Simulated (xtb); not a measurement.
# GFN0-xTB run of C3H5BF (SMILES [BH]/C(C)=C\F)

What is the electronic atomisation energy of C3H5BF at GFN0-xTB? 

Program for the calculation: xtb 6.7.1.

14 further runs of the same task are left out: 14 set aside as unsound or not needed.

## (1) The molecule

C3H5BF has 10 atoms, charge 0, and is taken as a doublet. SMILES: `[BH]/C(C)=C\F`. The shape is that of a GFN2-xTB optimisation. This is one conformer, not always the lowest.

Bond lengths: B1–C2 1.440 Å, C2–C3 1.523 Å, C2–C4 1.376 Å, C4–F5 1.358 Å, B1–H6 1.144 Å, C3–H7 1.089 Å, C3–H8 1.087 Å, C3–H9 1.087 Å, C4–H10 1.076 Å. Some angles: B1–C2–C3 117.4°, B1–C2–C4 127.5°, C3–C2–C4 115.1°, C2–C4–F5 120.9°, C2–B1–H6 176.7°, C2–C3–H7 109.9°, C2–C3–H8 111.0°, C2–C3–H9 110.1°, C2–C4–H10 126.5°, F5–C4–H10 112.7°.

## (2) Energy and forces at GFN0-xTB

Input file input.inp:

```
$chrg 0
$spin 1
$end
```

Input file mol.xyz:

```xyz
10
C3H5BF
B     -1.355900     0.932120     0.392690
C     -0.183730     0.237790    -0.074100
C      0.325400    -0.923750     0.768900
C      0.539600     0.490710    -1.217390
F      0.177970     1.488870    -2.063770
H     -2.276250     1.458480     0.822910
H      0.077480    -1.868130     0.287390
H     -0.125290    -0.914670     1.757490
H      1.405760    -0.862990     0.876320
H      1.414950    -0.038420    -1.550440
```

On the command line:

```console
$ xtb mol.xyz --gfn0 --json --input input.inp --grad | tee xtb.out
```

The program printed:

```text
* xtb version 6.7.1
[...]
[WARNING] Please study the warnings concerning your input carefully
-1- prog_main_parseArguments: The use of '--gfn0' is discouraged, please use '--gfn 0' next time
########################################################################
[...]
          :  # basis functions                  30          :
[...]
          :  # electrons                        27          :
[...]
 Zeroth order Hamiltonian       ...        0 min,  0.000 sec ( 11.650%)
[...]
         ::                     SUMMARY                     ::
         :::::::::::::::::::::::::::::::::::::::::::::::::::::
         :: total energy             -14.204274619867 Eh    ::
         :: gradient norm              0.046330211363 Eh/a0 ::
         :: HOMO-LUMO gap              1.154300965863 eV    ::
         ::.................................................::
         :: H0 energy                -14.337801108753 Eh    ::
         :: repulsion energy           0.191365278474 Eh    ::
         :: electrostat energy        -0.031188456184 Eh    ::
         :: -> Gsolv                   0.000000000000 Eh    ::
         ::    -> Gsasa                0.000000000000 Eh    ::
         ::    -> Gshift               0.000000000000 Eh    ::
         :: dispersion energy         -0.002277819492 Eh    ::
         :: short-range corr.         -0.024372513911 Eh    ::
         :: add. restraining           0.000000000000 Eh    ::
         :: total charge               0.000000000000 e     ::
         :::::::::::::::::::::::::::::::::::::::::::::::::::::
[...]
        14        1.0000           -0.3024446              -8.2299 (HOMO)
        15                         -0.2600248              -7.0756 (LUMO)
[...]
     #   Z          covCN         q      C6AA      α(0)
     1   5 B        1.860     0.023    55.045    14.693
     2   6 C        2.863    -0.033    30.380     9.006
     3   6 C        3.762    -0.361    31.579     8.107
     4   6 C        2.703     0.074    27.808     8.603
     5   9 F        0.784    -0.225    11.549     3.915
     6   1 H        0.946     0.051     2.300     2.371
     7   1 H        0.925     0.132     1.516     1.926
     8   1 H        0.925     0.133     1.513     1.924
     9   1 H        0.925     0.130     1.535     1.937
    10   1 H        0.926     0.074     2.037     2.232
[...]
     #   Z sym  total        # sym  WBO       # sym  WBO       # sym  WBO
 ---------------------------------------------------------------------------
     1   5 B    2.652 --     2 C    1.416     6 H    0.933     4 C    0.200
     2   6 C    3.873 --     4 C    1.427     1 B    1.416     3 C    0.984
     3   6 C    3.978 --     2 C    0.984     8 H    0.980     9 H    0.977
                             7 H    0.974
     4   6 C    3.577 --     2 C    1.427    10 H    0.965     5 F    0.956
                             1 B    0.200
     5   9 F    1.085 --     4 C    0.956
     6   1 H    0.938 --     1 B    0.933
     7   1 H    0.988 --     3 C    0.974
     8   1 H    0.984 --     3 C    0.980
     9   1 H    0.982 --     3 C    0.977
    10   1 H    1.004 --     4 C    0.965
 ---------------------------------------------------------------------------
[...]
          | TOTAL ENERGY              -14.204274619867 Eh   |
          | GRADIENT NORM               0.046330211363 Eh/α |
          | HOMO-LUMO GAP               1.154300965863 eV   |
           -------------------------------------------------
[...]
```

Standard error:

```text
normal termination of xtb
```

It took 0.03 s on 1 thread of Intel Xeon Platinum 8488C (Sapphire Rapids), shared host.

## (3) The B atom: the energy at GFN0-xTB

Input file mol.xyz:

```xyz
1

B      0.00000000     0.00000000     0.00000000
```

Run the same way, it converges to -1.11287 Eh (log not shown).

## (4) The C atom: the energy at GFN0-xTB

Input file start.xyz:

```xyz
1
start
C      0.000000     0.000000     0.000000
```

Run the same way, it converges to -1.87986 Eh (log not shown).

## (5) The F atom: a single-point energy at GFN0-xTB

Input file .CHRG:

```
0
```

Input file .UHF:

```
1
```

Input file input.xyz:

```xyz
1

F      0.000000     0.000000     0.000000
```

Run the same way, it converges to -3.78100 Eh (log not shown).

## (6) The H atom: the energy at GFN0-xTB

.CHRG is that of step 5.

.UHF is that of step 5.

Input file in.coord:

```
$coord angs
     0.0000000     0.0000000     0.0000000  H
$end
```

Run the same way, it converges to -0.43814 Eh (log not shown).

## (7) Results

Level: GFN0-xTB.

| quantity | value |
| --- | --- |
| molecule: total energy | -14.20427 Eh |
| molecule: dipole moment | 4.29 D |
| molecule: HOMO energy (partly filled) | -8.23 eV |
| molecule: LUMO energy | -7.08 eV |
| molecule: dispersion energy | -5.98 kJ/mol |
| molecule: largest force on an atom | 1.540 eV/Å |
| molecule: mean polarisability (D4 model) | 54.7 bohr³ |
| B atom: total energy | -1.11287 Eh |
| B atom: dipole moment | 0.00 D |
| B atom: HOMO energy (partly filled) | -7.18 eV |
| B atom: LUMO energy | -7.18 eV |
| B atom: mean polarisability (D4 model) | 22.1 bohr³ |
| C atom: total energy | -1.87986 Eh |
| C atom: dipole moment | 0.00 D |
| C atom: HOMO energy (partly filled) | -9.80 eV |
| C atom: LUMO energy | -9.80 eV |
| C atom: mean polarisability (D4 model) | 12.3 bohr³ |
| F atom: total energy | -3.78100 Eh |
| F atom: dipole moment | 0.00 D |
| F atom: HOMO energy (partly filled) | -12.10 eV |
| F atom: mean polarisability (D4 model) | 3.6 bohr³ |
| H atom: total energy | -0.43814 Eh |
| H atom: dipole moment | 0.00 D |
| H atom: HOMO energy (partly filled) | -11.92 eV |
| H atom: mean polarisability (D4 model) | 5.0 bohr³ |
| electronic atomisation energy | 40.276 eV |

**Reading.** The method runs without spin polarisation, so open shells lack the exchange term that lowers high spin: such energies come out too high. The largest force (molecule) is 1.54 eV/Å: the shape isn't a stationary point for this species at this level. Taking the molecule apart into free atoms costs 40.28 eV (3886 kJ/mol), before zero-point energy and without spin-orbit coupling. Tight-binding and semi-empirical models aren't fitted to free atoms, so this value can be far from the true one.
